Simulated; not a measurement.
# Sc3Al: what a guessed cell relaxes into, part 2 of 2

Where does this trial cell of Sc3Al go when cell and atoms are let free?

DFT PBE, scalar-relativistic, plane waves, PAW.

## (5) Final relaxation

The end of the coarse run is made exact in the group found at a tolerance of 0.06 Å and reduced to its primitive cell.

Contents of input.yaml:

```yaml
crystal:
  lattice:
    - [4.9806590521, 0.0, 0.0]
    - [-2.4903295261, 4.3133772667, 0.0]
    - [0.0, 0.0, 5.2695384076]
  atoms:
    - { symbol: Sc, position: [0.3333333333, 0.6666666667, 0.5] }
    - { symbol: Sc, position: [0.6666666667, 0.3333333333, 0.5] }
    - { symbol: Sc, position: [0.0, 0.0, 0.0] }
    - { symbol: Al, position: [0.0, 0.0, 0.5] }
basis:
  ecutwfc: 420
kpoints:
  mp_grid: { grid: [12, 12, 10] }
hamiltonian:
  xc: pbe
scf:
  occupations: { method: gaussian, width: 0.1 }
output:
  forces: true
  stress: true
  eigenvalues: true
  write_density: true
  write_potential: true
  elf: true
  volumetric_format: npy
relax:
  adjacent_minimum: "off"
  f_tol: 0.01
  max_steps: 80
  cell: { stress_tol: 0.05 }
```

Launch:

```console
> dft run input.yaml --threads 1 --pin off --max-ram 2560MiB --backend cpu --events-out ev --progress --plain --runs-dir out
```

The log of the run:

```text
Warning: RAYON_NUM_THREADS=1 ignored (pool sized by the plan → 1); use --threads N
Engine: dft, aarch64-unknown-linux-gnu
Pseudopotentials: kind: paw
Pseudopotential: Sc, paw, valence charge 11, recommended cutoff 420 eV (normal), Sc.paw
Pseudopotential: Al, paw, valence charge 3, recommended cutoff 420 eV (normal), Al.paw
Functional definition: PBE
  parameter kappa = 0.804
  parameter beta = 0.06672455060314922
  exchange = pbe_x(kappa = kappa, mu = beta*pi^2/3)
  correlation = pbe_c(beta = beta)
Crystal: 4 atoms, lattice volume = 113.208 Å³
Basis set: ecut = 420 eV, 2219 PW (Γ), exchange–correlation on 72×72×72 points (8 copies of the dense FFT grid, shifted against one another)
Bands: 22, of which v1, the nominal top of the filled ones, is band 18 counted from 1 (17 counted from 0)
Symmetry: 24 space group operations
Space group: P6/mmm (ITA 191), of the structure as read, at distance tolerance 4.8e-5 Å
k-points: 114 of 1440
Non-local potential: Sc, projectors of the file, l = 0: 3, l = 1: 2, l = 2: 3, l = 3: 1
Non-local potential: Al, projectors of the file, l = 0: 2, l = 1: 2, l = 2: 1
PAW form: soft (Blöchl's): semilocal exchange-correlation on the pseudo side does not see the compensation charge
PAW one-centre angular grid: Sc, 590 points (default); XC on 64 Gauss nodes
PAW one-centre angular grid: Al, 110 points (default); XC on 64 Gauss nodes
Initial density: superposition of atomic densities (neutral atoms: chi_scale 0, normalization atom), corrected by the library's trained network
Initial wavefunctions: pseudopotential atomic-orbital guess
Functional: x = pbe(κ = 0.804, μ = 0.2195149727645171), c = pbe(β = 0.06672455060314922)
SCF iter   1: F=—  HF=-6943.301259 eV  |F-HF|=—  |Δ(HF+E_count)|=         —  Δρ=2.85e-3  dr2=2.26e-2  ethr=1.77e-3  ⟨swp⟩=4.7  Hψ=10824  notcnv=0
preconditioner: auto → Kerker (q_TF=auto, 2.254 Å⁻¹)  [metal: Δε(μ)=0.004 eV  Ē_g=2.470 eV  σ=0.100 eV  W_gap=0.02  n_scr=20 (ndim 8)  ℏωp=12.1 eV  f_vac=0.000  D(μ)=7.62/eV (n_scr^D=82)]
SCF iter   2: F=—  HF=-6943.299769 eV  |F-HF|=—  |Δ(HF+E_count)|=   1.49e-3  Δρ=1.47e-3  dr2=4.72e-3  ethr=6.27e-5  ⟨swp⟩=1.1  Hψ=3433  notcnv=0
SCF iter   3: F=—  HF=-6943.299523 eV  |F-HF|=—  |Δ(HF+E_count)|=   2.46e-4  Δρ=3.63e-4  dr2=3.82e-4  ethr=1.31e-5  ⟨swp⟩=2.0  Hψ=2931  notcnv=0
SCF iter   4: F=—  HF=-6943.299514 eV  |F-HF|=—  |Δ(HF+E_count)|=   8.77e-6  Δρ=1.09e-4  dr2=2.85e-5  ethr=1.06e-6  ⟨swp⟩=2.0  Hψ=3062  notcnv=0
SCF iter   5: F=—  HF=-6943.299478 eV  |F-HF|=—  |Δ(HF+E_count)|=   3.64e-5  Δρ=3.39e-5  dr2=2.69e-6  ethr=7.92e-8  ⟨swp⟩=1.9  Hψ=2863  notcnv=0
SCF iter   6: F=—  HF=-6943.299478 eV  |F-HF|=—  |Δ(HF+E_count)|=   2.45e-7  Δρ=1.13e-5  dr2=1.59e-7  ethr=7.47e-9  ⟨swp⟩=2.0  Hψ=2937  notcnv=0
SCF iter   7: F=-6943.299478 eV  HF=-6943.299478 eV  |F-HF|=1.40e-8  |Δ(HF+E_count)|=   2.72e-8  Δρ=3.66e-6  dr2=1.97e-8  ethr=2.78e-10  ⟨swp⟩=10.3  Hψ=15765  notcnv=0
SCF 1 converged in 7 iterations: F = -6943.299478 eV  dr2 = 1.97e-8
relax step   1: F+E_penalty+E_count = -6943.29947797 eV  Δ(F+E_penalty+E_count) = +0.000e0 eV  max|allowed force component| = 8.890e-18 eV/Å  Δτ_max = 0.0000 Å  P = +0.184 GPa  Ω = 113.208 Å³  (7 SCF iters, dr2 threshold 1.00e-7 eV, accepted)
Crystal: 4 atoms, lattice volume = 113.821 Å³
Basis set: ecut = 420 eV, 2255 PW (Γ), exchange–correlation on 72×72×72 points (8 copies of the dense FFT grid, shifted against one another)
Initial density: handed on by an earlier stage of this run
Initial wavefunctions: those handed on with the density
iter 1 solved again at ethr=6.51e-7 eV; its pass at ethr=3.10e-3 eV (dr2=2.34e-4 eV) is discarded
SCF iter   1: F=—  HF=-6943.299945 eV  |F-HF|=—  |Δ(HF+E_count)|=         —  Δρ=2.97e-4  dr2=2.53e-4  ethr=6.51e-7  ⟨swp⟩=2.0  Hψ=15159  notcnv=0
preconditioner: auto → Kerker (q_TF=auto, 2.252 Å⁻¹)  [metal: Δε(μ)=0.003 eV  Ē_g=2.449 eV  σ=0.100 eV  W_gap=0.01  n_scr=20 (ndim 8)  ℏωp=12.1 eV  f_vac=0.000  D(μ)=7.58/eV (n_scr^D=82)]
SCF iter   2: F=—  HF=-6943.299878 eV  |F-HF|=—  |Δ(HF+E_count)|=   6.69e-5  Δρ=1.59e-4  dr2=8.24e-5  ethr=6.51e-7  ⟨swp⟩=1.6  Hψ=2597  notcnv=0
SCF iter   3: F=—  HF=-6943.299859 eV  |F-HF|=—  |Δ(HF+E_count)|=   1.83e-5  Δρ=4.56e-5  dr2=8.09e-6  ethr=2.29e-7  ⟨swp⟩=2.0  Hψ=3113  notcnv=0
SCF iter   4: F=—  HF=-6943.299858 eV  |F-HF|=—  |Δ(HF+E_count)|=   1.70e-6  Δρ=1.38e-5  dr2=4.95e-7  ethr=2.25e-8  ⟨swp⟩=2.0  Hψ=3182  notcnv=0
iter 5 did not close the SCF: its close was put off for the readings that it lacked (scf_convergence_deferred on its scf_iter line)
SCF iter   5: F=-6943.299858 eV  HF=-6943.299858 eV  |F-HF|=4.21e-9  |Δ(HF+E_count)|=   2.59e-9  Δρ=4.41e-6  dr2=3.37e-8  ethr=1.38e-9  ⟨swp⟩=1.9  Hψ=2862  notcnv=0
SCF iter   6: F=-6943.299858 eV  HF=-6943.299858 eV  |F-HF|=2.11e-10  |Δ(HF+E_count)|=   8.28e-9  Δρ=8.57e-7  dr2=1.13e-9  ethr=9.37e-11  ⟨swp⟩=5.5  Hψ=13271  notcnv=0
SCF 2 converged in 6 iterations: F = -6943.299858 eV  dr2 = 1.13e-9
relax step   2: F+E_penalty+E_count = -6943.29985776 eV  Δ(F+E_penalty+E_count) = -3.798e-4 eV  max|allowed force component| = 2.458e-18 eV/Å  Δτ_max = 0.0000 Å  P = -0.043 GPa  Ω = 113.821 Å³  energy of the carried Pulay correction = -1.022e-4 eV  (6 SCF iters, dr2 threshold 4.00e-7 eV, accepted)
Crystal: 4 atoms, lattice volume = 113.702 Å³
iter 1 solved again at ethr=2.13e-8 eV; its pass at ethr=3.10e-3 eV (dr2=7.68e-6 eV) is discarded
SCF iter   1: F=—  HF=-6943.299930 eV  |F-HF|=—  |Δ(HF+E_count)|=         —  Δρ=4.74e-5  dr2=7.95e-6  ethr=2.13e-8  ⟨swp⟩=2.0  Hψ=15174  notcnv=0
preconditioner: auto → Kerker (q_TF=auto, 2.252 Å⁻¹)  [metal: Δε(μ)=0.003 eV  Ē_g=2.454 eV  σ=0.100 eV  W_gap=0.02  n_scr=20 (ndim 8)  ℏωp=12.1 eV  f_vac=0.000  D(μ)=7.56/eV (n_scr^D=82)]
SCF iter   2: F=—  HF=-6943.299900 eV  |F-HF|=—  |Δ(HF+E_count)|=   3.02e-5  Δρ=2.81e-5  dr2=3.01e-6  ethr=2.13e-8  ⟨swp⟩=2.0  Hψ=2685  notcnv=0
SCF iter   3: F=—  HF=-6943.299900 eV  |F-HF|=—  |Δ(HF+E_count)|=   6.59e-7  Δρ=7.63e-6  dr2=2.12e-7  ethr=8.36e-9  ⟨swp⟩=2.0  Hψ=3111  notcnv=0
SCF iter   4: F=—  HF=-6943.299899 eV  |F-HF|=—  |Δ(HF+E_count)|=   4.42e-8  Δρ=2.72e-6  dr2=1.75e-8  ethr=5.88e-10  ⟨swp⟩=2.0  Hψ=3163  notcnv=0
iter 5 did not close the SCF: its close was put off for the readings that it lacked (scf_convergence_deferred on its scf_iter line)
SCF iter   5: F=-6943.299899 eV  HF=-6943.299899 eV  |F-HF|=1.57e-10  |Δ(HF+E_count)|=  4.18e-10  Δρ=1.08e-6  dr2=2.10e-9  ethr=4.87e-11  ⟨swp⟩=2.0  Hψ=3040  notcnv=0
SCF iter   6: F=-6943.299899 eV  HF=-6943.299899 eV  |F-HF|=1.49e-10  |Δ(HF+E_count)|=  3.52e-10  Δρ=3.72e-7  dr2=2.84e-10  ethr=5.83e-12  ⟨swp⟩=4.5  Hψ=12600  notcnv=0
SCF 3 converged in 6 iterations: F = -6943.299899 eV  dr2 = 2.84e-10
relax step   3: F+E_penalty+E_count = -6943.29989950 eV  Δ(F+E_penalty+E_count) = -4.174e-5 eV  max|allowed force component| = 3.072e-18 eV/Å  Δτ_max = 0.0000 Å  P = +0.000 GPa  Ω = 113.702 Å³  energy of the carried Pulay correction = -8.232e-5 eV  (6 SCF iters, dr2 threshold 1.59e-8 eV, accepted)
Initial wavefunctions: pseudopotential atomic-orbital guess (no wavefunctions were taken with the density)
iter 1 solved again at ethr=1.30e-7 eV; its pass at ethr=3.10e-3 eV (dr2=4.69e-5 eV) is discarded
SCF iter   1: F=—  HF=-6943.300011 eV  |F-HF|=—  |Δ(HF+E_count)|=         —  Δρ=7.35e-6  dr2=1.75e-8  ethr=1.30e-7  ⟨swp⟩=3.7  Hψ=17602  notcnv=0
eigensolver tolerance schedule: the retry pair's looser diagonalisation over-reported the residual by 2668.91 of it (diagonalisation noise at 0.13 of the residual, at the tolerance the schedule requests for it); recorded, not acted on — ethr = c·dr2/N_el stays at c = 1.0e-1
preconditioner: auto → Kerker (q_TF=auto, 2.252 Å⁻¹)  [metal: Δε(μ)=0.003 eV  Ē_g=2.453 eV  σ=0.100 eV  W_gap=0.02  n_scr=20 (ndim 8)  ℏωp=12.1 eV  f_vac=0.000  D(μ)=7.56/eV (n_scr^D=82)]
SCF iter   2: F=—  HF=-6943.299982 eV  |F-HF|=—  |Δ(HF+E_count)|=   2.90e-5  Δρ=3.82e-6  dr2=4.63e-9  ethr=4.87e-11  ⟨swp⟩=3.0  Hψ=5122  notcnv=0
SCF iter   3: F=—  HF=-6943.299982 eV  |F-HF|=—  |Δ(HF+E_count)|=   2.63e-8  Δρ=2.04e-6  dr2=1.26e-9  ethr=1.29e-11  ⟨swp⟩=1.0  Hψ=2510  notcnv=0
iter 4 did not close the SCF: its close was put off for the readings that it lacked (scf_convergence_deferred on its scf_iter line)
SCF iter   4: F=-6943.299982 eV  HF=-6943.299982 eV  |F-HF|=1.82e-12  |Δ(HF+E_count)|=   9.63e-9  Δρ=1.17e-7  dr2=2.09e-11  ethr=3.49e-12  ⟨swp⟩=2.0  Hψ=3208  notcnv=0
iter 5 did not close the SCF: its close was put off for the readings that it lacked (scf_convergence_deferred on its scf_iter line)
SCF iter   5: F=-6943.299982 eV  HF=-6943.299982 eV  |F-HF|=9.09e-13  |Δ(HF+E_count)|=  3.64e-12  Δρ=5.29e-8  dr2=6.58e-12  ethr=1.00e-12  ⟨swp⟩=1.0  Hψ=2508  notcnv=0
iter 6 did not close the SCF: its close was put off for the readings that it lacked (scf_convergence_deferred on its scf_iter line)
SCF iter   6: F=-6943.299982 eV  HF=-6943.299982 eV  |F-HF|=3.64e-12  |Δ(HF+E_count)|=    0.00e0  Δρ=2.08e-8  dr2=1.35e-12  ethr=1.00e-12  ⟨swp⟩=1.0  Hψ=2508  notcnv=0
iter 7 did not close the SCF: its close was put off for the readings that it lacked (scf_convergence_deferred on its scf_iter line)
SCF iter   7: F=-6943.299982 eV  HF=-6943.299982 eV  |F-HF|=9.09e-13  |Δ(HF+E_count)|=  1.82e-12  Δρ=4.73e-9  dr2=3.10e-14  ethr=1.00e-12  ⟨swp⟩=1.0  Hψ=2508  notcnv=0
SCF iter   8: F=-6943.299982 eV  HF=-6943.299982 eV  |F-HF|=0.00e0  |Δ(HF+E_count)|=    0.00e0  Δρ=1.02e-9  dr2=1.57e-15  ethr=1.00e-12  ⟨swp⟩=2.4  Hψ=6286  notcnv=0
SCF 4 converged in 8 iterations: F = -6943.299982 eV  dr2 = 1.57e-15
relax step   4: F+E_penalty+E_count = -6943.29998156 eV  Δ(F+E_penalty+E_count) = -8.206e-5 eV  max|allowed force component| = 4.626e-18 eV/Å  Δτ_max = 0.0000 Å  P = +0.001 GPa  Ω = 113.702 Å³  stress off target by 1.72e-3 GPa  SCF on the basis re-selected at this cell (its energy is not comparable with the rows above)  (8 SCF iters)
basis re-selected at this cell: Δ(F+E_penalty+E_count) = -8.206e-5 eV, ΔP = +0.000 GPa vs the last step (what re-selecting the basis moved, of the pressure what is left beyond the Pulay correction that the steps carried, after the strain that the cell walked since its last selection, with what the two solves' SCF thresholds leave and, on support functions, any second-order correction that the steps lacked; it is no measure of the basis error at this ecutwfc). This SCF's stress stands 1.72e-3 GPa from its target on what of the cell is left free (relax.cell.stress_tol is 5.00e-2 GPa) and its largest allowed force component is 4.63e-18 eV/Å (relax.f_tol is 1.00e-2 eV/Å): within both
SCF converged after 8 iterations
Free energy (F): -6943.299982 eV
Harris-Foulkes:  -6943.299982 eV  (|F-HF|=0.00e0)
Internal energy: -6943.262168 eV  (E = F + TS)
E sigma→0 (E₀):  -6943.281075 eV
Entropy (-TS):   -0.037814 eV (-9.453 meV/atom)
Fermi energy:    6.363378 eV
--- Per-component energies (eV) ---
  E_band       = -604.025518
  E_kinetic    = 801.848463
  E_local      = -3178.314612  (includes V_loc(G=0)·N_el)
  E_nonlocal   = 262.301152
  E_hartree    = 1137.976603
  E_xc         = -350.037095
  E_vxc        = -412.738208  (∫ρ·V_xc dr)
  E_paw        = -3334.827627  (= ΣΔE_a)
  E_vpaw       = -353.075546  (= ΣTr[D̂ρ^β])
  E_aug_tail   = 0.000028  (compensation charges beyond the density's cutoff)
  E_ewald      = -2282.209079
  E_smearing   = -0.037814  (= −TS)
  E_closure    = 0.000000  (closes the sum)
  Σ components = -6943.299982   (vs F -6943.299982, Δ=0.00e0)
--- Forces (eV/Å), atoms counted from 1 ---
  atom   1  Sc    -0.00000000    -0.00000000     0.00000000
  atom   2  Sc     0.00000000     0.00000000     0.00000000
  atom   3  Sc     0.00000000    -0.00000000     0.00000000
  atom   4  Al     0.00000000     0.00000000     0.00000000
  max |Σ_I F_I| component: 5.78e-19 eV/Å
--- Stress (GPa, compression-positive) ---
        0.001717       0.000000       0.000000
       -0.000000       0.001717       0.000000
        0.000000       0.000000      -0.000867
  P = ⅓ Tr σ = 0.0009 GPa (0.009 kbar)
--- Band table (eV; the first three rows and the last of 114) ---
  k-point 0: bands = ["-43.8843", "-43.2959", "-43.1678", "-22.5410", "-22.5410", "-22.3619", "-22.1062", "-22.1062", "-21.9215", "-21.8110", "-21.6834", "-21.6834", "0.0382", "5.0863", "5.1419", "5.1419", "6.0282", "7.0015", "7.0015", "7.0676", "7.0676", "7.2751"]
  k-point 1: bands = ["-43.8843", "-43.2959", "-43.1678", "-22.5410", "-22.5410", "-22.3619", "-22.1062", "-22.1062", "-21.9217", "-21.8110", "-21.6834", "-21.6834", "0.0807", "4.9411", "5.1070", "5.1070", "5.9738", "6.9238", "6.9238", "7.1498", "7.1498", "7.3480"]
  k-point 2: bands = ["-43.8842", "-43.2959", "-43.1677", "-22.5409", "-22.5409", "-22.3622", "-22.1062", "-22.1062", "-21.9224", "-21.8111", "-21.6834", "-21.6834", "0.2000", "4.5313", "5.0242", "5.0242", "6.0049", "6.7889", "6.7889", "7.3712", "7.3712", "7.4157"]
  k-point 113: bands = ["-43.8841", "-43.2322", "-43.2322", "-22.5424", "-22.5424", "-22.3672", "-22.1643", "-21.8970", "-21.8970", "-21.8673", "-21.8673", "-21.6205", "1.7713", "4.1714", "4.2893", "4.2893", "5.9778", "5.9778", "6.9231", "6.9645", "6.9645", "7.2639"]
--- Relaxed structure (3 steps of the walk, 3 accepted, 1 SCFs on fresh bases) ---
  F+E_penalty+E_count = -6943.29998156 eV   max|allowed force component| = 4.626e-18 eV/Å   (the final SCF, on the basis selected at the relaxed cell)
  cell:  # Å, volume = 113.7023 Å³
    - [4.983247459507795, 2.8882496938991703e-11, 0.0]
    - [-2.4916237297789103, 4.315618893263576, 0.0]
    - [0.0, 0.0, 5.287051877490833]
  atoms:
    - { symbol: Sc, position: [0.3333333333333333, 0.6666666666666666, 0.5] }
    - { symbol: Sc, position: [0.6666666666666667, 0.3333333333333333, 0.5] }
    - { symbol: Sc, position: [2.1271882166786193e-36, 2.4418057434123558e-36, 0.0] }
    - { symbol: Al, position: [9.652423440237312e-38, -8.1393524780951e-37, 0.5] }
```

It took 72 s on 1 thread of Arm Neoverse V1, shared host; peak memory 0.53 GiB.

Step by step:

```
step  E - E(step 1) (eV/cell)  largest force component (eV/Å)  pressure (GPa)  volume (Å³)
   1                   0.0000                          0.0000            0.18       113.21
   2                  -0.0004                          0.0000           -0.04       113.82
   3                  -0.0004                          0.0000            0.00       113.70
   4                  -0.0005                          0.0000            0.00       113.70
```

Step 1 is the start. Step 4 repeats the geometry before it on a plane-wave basis chosen anew for that cell, so its energy need not be comparable with the rows above.

|  | before | after | change |
| --- | --- | --- | --- |
| a (Å) | 4.981 | 4.983 | +0.1 % |
| b (Å) | 4.981 | 4.983 | +0.1 % |
| c (Å) | 5.270 | 5.287 | +0.3 % |
| volume (Å³/atom) | 28.30 | 28.43 | +0.4 % |
| shortest distance (Å) | 2.635 | 2.644 | +0.3 % |
| space group (0.01 Å) | P6/mmm | P6/mmm | same |

The run keeps the 24 symmetry operations of the start, so it could not have lowered the symmetry.

Density in a lattice plane of the grid's cell (edges 4.98 and 4.98 Å, at 0.500 of the third edge), which holds Sc and Al.

Ten even steps from ' ' (0.07 e/Å³) to '@' (7.33 e/Å³):
```
                                                
                                                
                  ......                        
              ..--====--..                      
            ::==##%%##==::                      
          ::++%%@@@@##==..                      
        ..==##@@@@@@**--..                      
        ::++##@@%%**--..                        
        ::--++++==::..                          
        ....::::..              ..::::....      
                            ..::==++++--::      
                          ..--**%%@@##++::      
                        ..--**@@@@@@##==..      
                        ..==##@@@@%%++::        
                        ::==##%%##==::          
                        ..--====--..            
                          ......                
                                                
                                                
                                                
```
Columns run along the first of these edges and rows up along the second, over one cell in 24 and 20 even steps from the bottom left corner. Atoms in the plane (fractional): Sc at (0.33, 0.67), Sc at (0.67, 0.33), Al at (0.00, 1.00).

ELF in the same plane.

Ten even steps from '0' (0.03) to '9' (0.75):
```
201589863100001468984002
026887521122111368984100
578864224676421258986423
998631369999731258998778
986314798789741368999999
863137852369731368888788
531269731488511355444455
210489756896211221111122
001489999852001112332111
000357775310001357775300
011123321110025899998410
222111112211269865798401
555444455311588413796213
888788886313796325873136
999999986314798789741368
987789985213799996313689
532468985212467642246887
000148986311122112578862
220048986410000136898510
420269986310001368996202
```
Columns run along the first of these edges and rows up along the second, over one cell in 24 and 20 even steps from the bottom left corner. Atoms in the plane (fractional): Sc at (0.33, 0.67), Sc at (0.67, 0.33), Al at (0.00, 1.00).

Both are smooth fields of the valence electrons: close to the nuclei they are not physical.

The highest ELF values outside the cores: 0.77 beside Al, off the lines to its neighbours, 1.2 Å from Al.

## (6) Variant: ecutwfc 40.4 Ry, xc rpbe, hubbard.sites [{species: Sc, l: d, u_eff: 4.0}], hubbard.double_counting fll

input.yaml, as its differences from that of step 5:

```diff
@@ -11,3 +11,3 @@
 basis:
-  ecutwfc: 420
+  ecutwfc: "40.4 Ry"
 kpoints:
@@ -15,3 +15,4 @@
 hamiltonian:
-  xc: pbe
+  xc: rpbe
+  hubbard: { sites: [{ species: Sc, l: d, u_eff: 4.0 }], double_counting: fll }
 scf:
@@ -20,8 +21,4 @@
   forces: true
+  eigenvalues: true
   stress: true
-  eigenvalues: true
-  write_density: true
-  write_potential: true
-  elf: true
-  volumetric_format: npy
 relax:
```

Launch:

```console
> dft run input.yaml --threads 1 --pin off --max-ram 2560MiB --backend cpu --events-out ev --progress --plain --runs-dir out
```

The log of the run (excerpt; [...] marks lines left out):

```text
Warning: RAYON_NUM_THREADS=1 ignored (pool sized by the plan → 1); use --threads N
Sc: projections on atomic orbitals take those of the free atom [Ne] 3s2 3p6 3d1 4s2, of charge +0.00 (hamiltonian.pseudopotentials.projection_atoms); the dataset's partial waves leave at most 3.7e-7 of an orbital's norm unspanned inside its sphere
Al: projections on atomic orbitals take those of the free atom [Ne] 3s2 3p1, of charge +0.00 (hamiltonian.pseudopotentials.projection_atoms); the dataset's partial waves leave at most 3.3e-8 of an orbital's norm unspanned inside its sphere
[...]
[... 3 set-up lines as earlier in the session ...]
Functional definition: RPBE
[...]
Crystal: 4 atoms, lattice volume = 113.208 Å³
[...]
--- Stress (GPa, compression-positive) ---
        0.029943      -0.000000       0.000000
       -0.000000       0.029943       0.000000
        0.000000       0.000000       0.038923
  P = ⅓ Tr σ = 0.0329 GPa (0.329 kbar)
--- Band table (eV; the first three rows and the last of 114) ---
[... band rows left out ...]
[...]
Occupation matrices written to <dir>
--- Relaxed structure (4 steps of the walk, 4 accepted, 1 SCFs on fresh bases) ---
  F+E_penalty+E_count = -6951.60829831 eV   max|allowed force component| = 8.789e-17 eV/Å   (the final SCF, on the basis selected at the relaxed cell)
  cell:  # Å, volume = 136.4947 Å³
    - [5.329052943256094, 3.08867059209991e-11, 0.0]
    - [-2.6645264716547956, 4.615095226956567, 0.0]
    - [0.0, 0.0, 5.549897469015227]
  atoms:
    - { symbol: Sc, position: [0.33333333333333337, 0.6666666666666669, 0.5] }
    - { symbol: Sc, position: [0.6666666666666669, 0.3333333333333334, 0.5] }
    - { symbol: Sc, position: [4.832746950248923e-35, 2.092976351476168e-35, 0.0] }
    - { symbol: Al, position: [2.037610170794094e-34, -9.999775901788126e-35, 0.5] }
```

Run time: 3.4 min. Hardware: 1 thread of Arm Neoverse V1, shared host; peak memory 1.2 GiB.

```
    run     ending   energy change  pressure (GPa)  gap (eV)  force (eV/Å)  cycles     time
 step 5  converged               -             0.0      0.00          0.00       -     72 s
variant  converged  not comparable             0.0      0.00          0.00       -  3.4 min
```

After a change of functional the difference of the totals has no physical meaning; the final volume goes from 113.70 to 136.49 Å³. The cutoff and Hubbard U changed too.

## (7) What came out

What follows sums up all 2 parts. Changes of volume or cell count from the first structure of part 1.

```
                              quantity                                                                       value
symmetry at the end (tolerance 0.05 Å)                                                space group P6/mmm (No. 191)
                     conventional cell  a = 4.983 Å, b = 4.983 Å, c = 5.287 Å, α = 90.00°, β = 90.00°, γ = 120.00°
                                volume                                                               28.43 Å³/atom
              energy over the elements                                                               +0.41 eV/atom
                       gap on the mesh                                                                none (metal)
```

In words: The space group P6/mmm (No. 191) is kept, and the volume per atom grows by 60.1 % from the first guess. The formation energy is positive, so the separate elements lie lower. No finished test with a distortion of lower symmetry is shown, so the end may be a saddle point. Other magnetic orders were not searched.
